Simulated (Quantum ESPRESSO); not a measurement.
# ZrSc2F (P-6m2) in Quantum ESPRESSO: reference runs

How does ZrSc2F come out in PBE? The cell is run as given.

Program: Quantum ESPRESSO 7.5. These are calculated values, not measurements. Logs are shortened: lines on timing, memory, paths and dates and some standing lists are left out, and cuts for length are marked.

**1. Starting point**

The structure is hexagonal, space group P-6m2 (No. 187). Conventional cell: a = 3.862 Å, b = 3.862 Å, c = 4.891 Å, α = 90.00°, β = 90.00°, γ = 120.00°. Zr (site symmetry -6m2) is surrounded by 6 Sc at 2.54 Å. Around Sc (site symmetry 3m) lie 2 Sc at 2.44 to 2.45 Å and 3 F at 2.54 Å and 3 Zr at 2.54 Å. F (site symmetry -6m2) is surrounded by 6 Sc at 2.54 Å.

The cell was built by a generator and needn't be a form met in nature.

**2. Single point, PBE**

pw.in

```
&CONTROL
  calculation = 'scf'
  prefix = 'pwscf'
  outdir = './tmp'
  pseudo_dir = './pseudo'
  tprnfor = .true.
  tstress = .true.
  disk_io = 'nowf'
/
&SYSTEM
  ibrav = 0
  nat = 4
  ntyp = 3
  ecutwfc = 60
  ecutrho = 440
  nbnd = 29
  occupations = 'smearing'
  smearing = 'fd'
  degauss = 0.00367493
/
&ELECTRONS
  conv_thr = 8d-10
  electron_maxstep = 120
  mixing_beta = 0.5
/
ATOMIC_SPECIES
Zr    91.2240 Zr_pbe_v1.uspp.F.UPF
Sc    44.9559 Sc_ONCV_PBE-1.0.oncvpsp.upf
F     18.9984 f_pbe_v1.4.uspp.F.UPF
CELL_PARAMETERS angstrom
   3.8624125800    0.0000000000    0.0000000000
  -1.9312062900    3.3449474200    0.0000000000
   0.0000000000    0.0000000000    4.8908388900
ATOMIC_POSITIONS crystal
Zr     0.3333333300    0.6666666700    0.0000000000
Sc     0.0000000000    0.0000000000    0.2501881100
Sc     0.0000000000    0.0000000000    0.7498118900
F      0.6666666700    0.3333333300    0.5000000000
K_POINTS automatic
8 8 6 0 0 0
```

Potentials or basis: SSSP 1.3 efficiency PBE.

Launch:

```
$ OMP_NUM_THREADS=1 pw.x -in pw.in > pw.out
```

pw.out:

```text
This program is part of the open-source Quantum ESPRESSO suite
     for quantum simulation of materials; please cite
[... 9 lines left out ...]
     --------------------
     sticks:   dense  smooth     PW     G-vecs:    dense   smooth      PW
     Sum        1627     871    253                66559    26751    4225

     Using Slab Decomposition

     bravais-lattice index     =            0
     lattice parameter (alat)  =       7.2989  a.u.
     unit-cell volume          =     426.4105 (a.u.)^3
     number of atoms/cell      =            4
     number of atomic types    =            3
     number of electrons       =        41.00
     number of Kohn-Sham states=           29
     kinetic-energy cutoff     =      60.0000  Ry
     charge density cutoff     =     440.0000  Ry
     scf convergence threshold =      8.0E-10
     mixing beta               =       0.5000
     number of iterations used =            8  plain     mixing
     Exchange-correlation=  SLA  PW   PBX  PBC
                           (   1   4   3   4   0   0   0)

     celldm(1)=   7.298902  celldm(2)=   0.000000  celldm(3)=   0.000000
     celldm(4)=   0.000000  celldm(5)=   0.000000  celldm(6)=   0.000000

     crystal axes: (cart. coord. in units of alat)
               a(1) = (   1.000000   0.000000   0.000000 )
               a(2) = (  -0.500000   0.866025   0.000000 )
               a(3) = (   0.000000   0.000000   1.266265 )

     reciprocal axes: (cart. coord. in units 2 pi/alat)
               b(1) = (  1.000000  0.577350 -0.000000 )
               b(2) = (  0.000000  1.154701  0.000000 )
               b(3) = (  0.000000 -0.000000  0.789724 )

     PseudoPot. # 1 for Zr read from file:
     Zr_pbe_v1.uspp.F.UPF
     Pseudo is Ultrasoft + core correction, Zval = 12.0
     Generated by new atomic code, or converted to UPF format
     Using radial grid of  887 points,  6 beta functions with:
                l(1) =   0
                l(2) =   0
                l(3) =   1
                l(4) =   1
                l(5) =   2
                l(6) =   2
     Q(r) pseudized with  6 coefficients,  rinner =    1.200   1.200   1.200
                                                       1.200   1.200

     PseudoPot. # 2 for Sc read from file:
     Sc_ONCV_PBE-1.0.oncvpsp.upf
     Pseudo is Norm-conserving, Zval = 11.0
     Generated using ONCVPSP code by D. R. Hamann
     Using radial grid of 1662 points,  6 beta functions with:
                l(1) =   0
                l(2) =   0
                l(3) =   1
                l(4) =   1
                l(5) =   2
                l(6) =   2

     PseudoPot. # 3 for F  read from file:
     f_pbe_v1.4.uspp.F.UPF
     Pseudo is Ultrasoft, Zval =  7.0
     Generated by new atomic code, or converted to UPF format
     Using radial grid of  799 points,  4 beta functions with:
                l(1) =   0
                l(2) =   0
                l(3) =   1
                l(4) =   1
     Q(r) pseudized with  8 coefficients,  rinner =    0.950   0.950   0.950

     atomic species   valence    mass     pseudopotential
     Zr               12.00    91.22400     Zr( 1.00)
     Sc               11.00    44.95590     Sc( 1.00)
     F                 7.00    18.99840     F ( 1.00)

     12 Sym. Ops. (no inversion) found

   Cartesian axes

     site n.     atom                  positions (alat units)
         1        Zr     tau(   1) = (  -0.0000000   0.5773503   0.0000000  )
         2        Sc     tau(   2) = (   0.0000000   0.0000000   0.3168045  )
         3        Sc     tau(   3) = (   0.0000000   0.0000000   0.9494608  )
         4        F      tau(   4) = (   0.5000000   0.2886751   0.6331326  )

     number of k points=    40  Fermi-Dirac smearing, width (Ry)=  0.0037
                       cart. coord. in units 2pi/alat
        k(    1) = (   0.0000000   0.0000000   0.0000000), wk =   0.0052083
        k(    2) = (   0.0000000   0.0000000   0.1316207), wk =   0.0104167
        k(    3) = (   0.0000000   0.0000000   0.2632413), wk =   0.0104167
        k(    4) = (   0.0000000   0.0000000  -0.3948620), wk =   0.0052083
        k(    5) = (   0.0000000   0.1443376   0.0000000), wk =   0.0312500
        k(    6) = (   0.0000000   0.1443376   0.1316207), wk =   0.0625000
[... 32 lines left out ...]
        k(   39) = (   0.2500000   0.5773503   0.2632413), wk =   0.0625000
        k(   40) = (   0.2500000   0.5773503  -0.3948620), wk =   0.0312500

     Dense  grid:    66559 G-vectors     FFT dimensions: (  50,  50,  64)

     Smooth grid:    26751 G-vectors     FFT dimensions: (  36,  36,  45)

     Initial potential from superposition of free atoms

     starting charge      40.9926, renormalised to      41.0000

     negative rho (up, down):  6.017E-02 0.000E+00
     Starting wfcs are   37 randomized atomic wfcs

     Self-consistent Calculation

     iteration #  1     ecut=    60.00 Ry     beta= 0.50
     Davidson diagonalization with overlap
     ethr =  1.00E-02,  avg # of iterations =  2.0

     negative rho (up, down):  5.872E-02 0.000E+00

     total energy              =    -330.92904245 Ry
     estimated scf accuracy    <       0.47234240 Ry

     iteration #  2     ecut=    60.00 Ry     beta= 0.50
     Davidson diagonalization with overlap
     ethr =  1.15E-03,  avg # of iterations =  2.4

     negative rho (up, down):  5.858E-02 0.000E+00

     total energy              =    -331.02854167 Ry
     estimated scf accuracy    <       0.20863856 Ry
[... 73 lines left out ...]
     iteration # 11     ecut=    60.00 Ry     beta= 0.50
     Davidson diagonalization with overlap
     ethr =  3.59E-11,  avg # of iterations =  4.3

     negative rho (up, down):  5.827E-02 0.000E+00

     total energy              =    -331.07688936 Ry
     estimated scf accuracy    <          3.7E-09 Ry

     iteration # 12     ecut=    60.00 Ry     beta= 0.50
     Davidson diagonalization with overlap
     ethr =  9.01E-12,  avg # of iterations =  2.1

     negative rho (up, down):  5.827E-02 0.000E+00

     End of self-consistent calculation

          k = 0.0000 0.0000 0.0000 (  3365 PWs)   bands (ev):

   -35.2425 -34.6280 -33.9204 -14.9225 -14.1285 -14.1285 -13.4785 -13.4785
   -12.8100 -12.1281 -12.0160 -12.0160 -10.6705   7.4581   7.4581   7.4798
    10.4135  12.0447  12.0447  12.1162  13.3336  13.3336  14.4103  16.1220
    16.1220  16.5973  17.9942  17.9942  18.6362

          k = 0.0000 0.0000 0.1316 (  3311 PWs)   bands (ev):

   -35.2114 -34.6724 -33.9098 -14.7813 -14.1033 -14.1033 -13.5134 -13.5134
   -12.9160 -12.2085 -12.0073 -12.0073 -10.6547   7.3689   7.4437   7.4437
    10.7540  12.1649  12.1649  12.3491  13.3816  13.3816  14.5550  16.0897
    16.0897  16.2116  17.2917  17.2917  19.2283

          k = 0.0000 0.0000 0.2632 (  3311 PWs)   bands (ev):

   -35.1296 -34.7787 -33.8906 -14.3895 -14.0423 -14.0423 -13.5933 -13.5933
   -13.2791 -12.3229 -11.9903 -11.9903 -10.6270   7.1823   7.4154   7.4154
    11.5349  12.4447  12.4447  12.8888  13.4770  13.4770  14.5779  15.7355
    16.0198  16.0198  16.4708  16.4708  19.3249
[... 80 lines left out ...]
   -35.0115 -34.7542 -34.0355 -14.5746 -14.1907 -14.0613 -13.8144 -13.6146
   -13.2776 -12.0310 -11.9402 -11.8366 -10.5926   7.0885   7.4243   7.4548
    11.7652  13.2229  13.6364  13.8464  13.9529  14.2610  14.7898  15.6700
    15.6867  16.5450  16.9532  17.0538  18.1381

          k = 0.0000 0.4330-0.3949 (  3338 PWs)   bands (ev):

   -34.9217 -34.8499 -34.0325 -14.2001 -14.1542 -14.0725 -13.7900 -13.7017
   -13.6624 -12.0477 -11.9189 -11.8262 -10.5916   7.1215   7.4309   7.4324
    11.9994  13.1803  13.8945  13.9896  14.2074  14.5267  14.5317  15.8315
    16.0441  16.2873  16.4278  16.9580  17.3040

          k = 0.0000-0.5774 0.0000 (  3352 PWs)   bands (ev):

   -35.1018 -34.6206 -34.0701 -15.1191 -14.2986 -14.0192 -13.9189 -13.4974
   -12.5656 -12.0452 -11.9419 -11.8460 -10.5966   6.9496   7.3979   7.5443
    11.1846  13.1285  13.4926  13.7379  13.9232  13.9706  14.6147  15.1117
    16.2988  16.7232  17.9266  18.2175  18.8089

          k = 0.0000-0.5774 0.1316 (  3338 PWs)   bands (ev):

   -35.0720 -34.6553 -34.0683 -14.9783 -14.2733 -14.0600 -13.8710 -13.5351
   -12.7853 -11.9914 -11.9598 -11.8345 -10.5919   6.9773   7.4071   7.5249
    11.3659  13.4484  13.5854  13.7231  14.0233  14.0716  14.5726  15.1734
    16.2612  16.5854  17.5618  17.7710  18.7922

          k = 0.0000-0.5774 0.2632 (  3352 PWs)   bands (ev):

   -34.9896 -34.7470 -34.0649 -14.5952 -14.2142 -14.1071 -13.8091 -13.6182
   -13.2775 -12.0016 -11.9258 -11.8123 -10.5828   7.0327   7.4253   7.4863
    11.7804  13.5060  13.9007  14.2644  14.2705  14.5021  14.5026  15.4217
    15.6325  16.5832  16.8374  17.1077  17.9925

          k = 0.0000-0.5774-0.3949 (  3348 PWs)   bands (ev):

   -34.8925 -34.8487 -34.0634 -14.2235 -14.1782 -14.1254 -13.7765 -13.7004
   -13.6658 -12.0200 -11.9054 -11.8016 -10.5785   7.0607   7.4344   7.4668
    12.0381  13.3880  14.1788  14.3867  14.4383  14.6147  14.9328  15.4661
    15.8157  16.2346  16.4576  16.8124  17.1463

          k = 0.1250 0.2165 0.0000 (  3339 PWs)   bands (ev):

   -35.1908 -34.6251 -33.9756 -15.0167 -14.2161 -14.0346 -13.6900 -13.4880
   -12.6719 -12.0702 -12.0561 -11.9426 -10.6177   7.1874   7.4200   7.4819
    11.1713  11.8967  12.3360  12.7049  13.6896  13.7533  15.1559  15.3247
    16.1871  16.5184  17.8054  18.2384  18.4134

          k = 0.1250 0.2165 0.1316 (  3339 PWs)   bands (ev):

   -35.1600 -34.6667 -33.9677 -14.8767 -14.1899 -14.0141 -13.7141 -13.5253
   -12.8363 -12.1115 -12.0199 -11.9319 -10.6167   7.2034   7.4109   7.4485
    11.3494  12.0716  12.5432  12.8602  13.6413  13.7534  15.1396  15.4263
    16.1683  16.3490  17.3327  17.6121  18.7645
[... 115 lines left out ...]
   -34.9740 -34.7410 -34.0868 -14.5886 -14.3438 -14.0588 -13.6987 -13.6961
   -13.3028 -11.9671 -11.9477 -11.7656 -10.5808   7.0875   7.3169   7.4854
    12.3485  13.4040  13.8622  14.0427  14.1326  14.4395  14.7490  15.5785
    16.0954  16.4294  16.6959  17.2728  17.7106

          k = 0.2500 0.5774-0.3949 (  3366 PWs)   bands (ev):

   -34.8705 -34.8478 -34.0865 -14.2947 -14.1691 -14.0849 -13.7789 -13.7631
   -13.6577 -11.9588 -11.9459 -11.7463 -10.5813   7.1162   7.3140   7.4526
    12.5713  13.8507  13.9327  14.3668  14.4350  14.6012  14.7736  15.2231
    16.0138  16.2166  16.6692  16.8927  17.1344

     the Fermi energy is    13.9066 ev

!    total energy              =    -331.07688936 Ry
     estimated scf accuracy    <          9.1E-11 Ry
     smearing contrib. (-TS)   =      -0.00456900 Ry
     internal energy E=F+TS    =    -331.07232037 Ry

     The total energy is F=E-TS. E is the sum of the following terms:
     one-electron contribution =     -93.41373222 Ry
     hartree contribution      =      65.75864730 Ry
     xc contribution           =     -51.89758736 Ry
     ewald contribution        =    -251.51964809 Ry

     convergence has been achieved in  12 iterations

     negative rho (up, down):  5.827E-02 0.000E+00

     Forces acting on atoms (cartesian axes, Ry/au):

     atom    1 type  1   force =    -0.00000000   -0.00000000    0.00000000
     atom    2 type  2   force =    -0.00000000   -0.00000000    0.14942364
     atom    3 type  2   force =    -0.00000000   -0.00000000   -0.14942364
     atom    4 type  3   force =     0.00000000    0.00000000    0.00000000

     Total force =     0.211317     Total SCF correction =     0.000013

     Computing stress (Cartesian axis) and pressure

     negative rho (up, down):  5.827E-02 0.000E+00
          total   stress  (Ry/bohr**3)                   (kbar)     P=      289.47
   0.00114441   0.00000000   0.00000000          168.35        0.00        0.00
   0.00000000   0.00114441   0.00000000            0.00      168.35        0.00
   0.00000000   0.00000000   0.00361461            0.00        0.00      531.73

=------------------------------------------------------------------------------=
   JOB DONE.
=------------------------------------------------------------------------------=
```

Wall time 54 s (1 thread of Intel Xeon Platinum 8488C (Sapphire Rapids), shared host); peak memory 0.33 GiB.

What came out:

```
Free energy            : -4504.5306 eV
Pressure               : 28.9 GPa
Largest force          : 3.842 eV/Å
Band gap on the k mesh : none (metal or under the smearing width)
```

Forces on the atoms (eV/Å):
```
Zr   0.000  0.000  0.000
Sc   0.000  0.000  3.842
Sc   0.000  0.000 -3.842
F    0.000  0.000  0.000
```

Stress tensor (GPa, compression positive):
```
16.83  0.00  0.00
 0.00 16.83  0.00
 0.00  0.00 53.17
```

Caveat: the pressure on the cell as given is tens of GPa; an odd number of electrons without spin polarisation forces a metal; a magnetic or distorted state may lie lower.
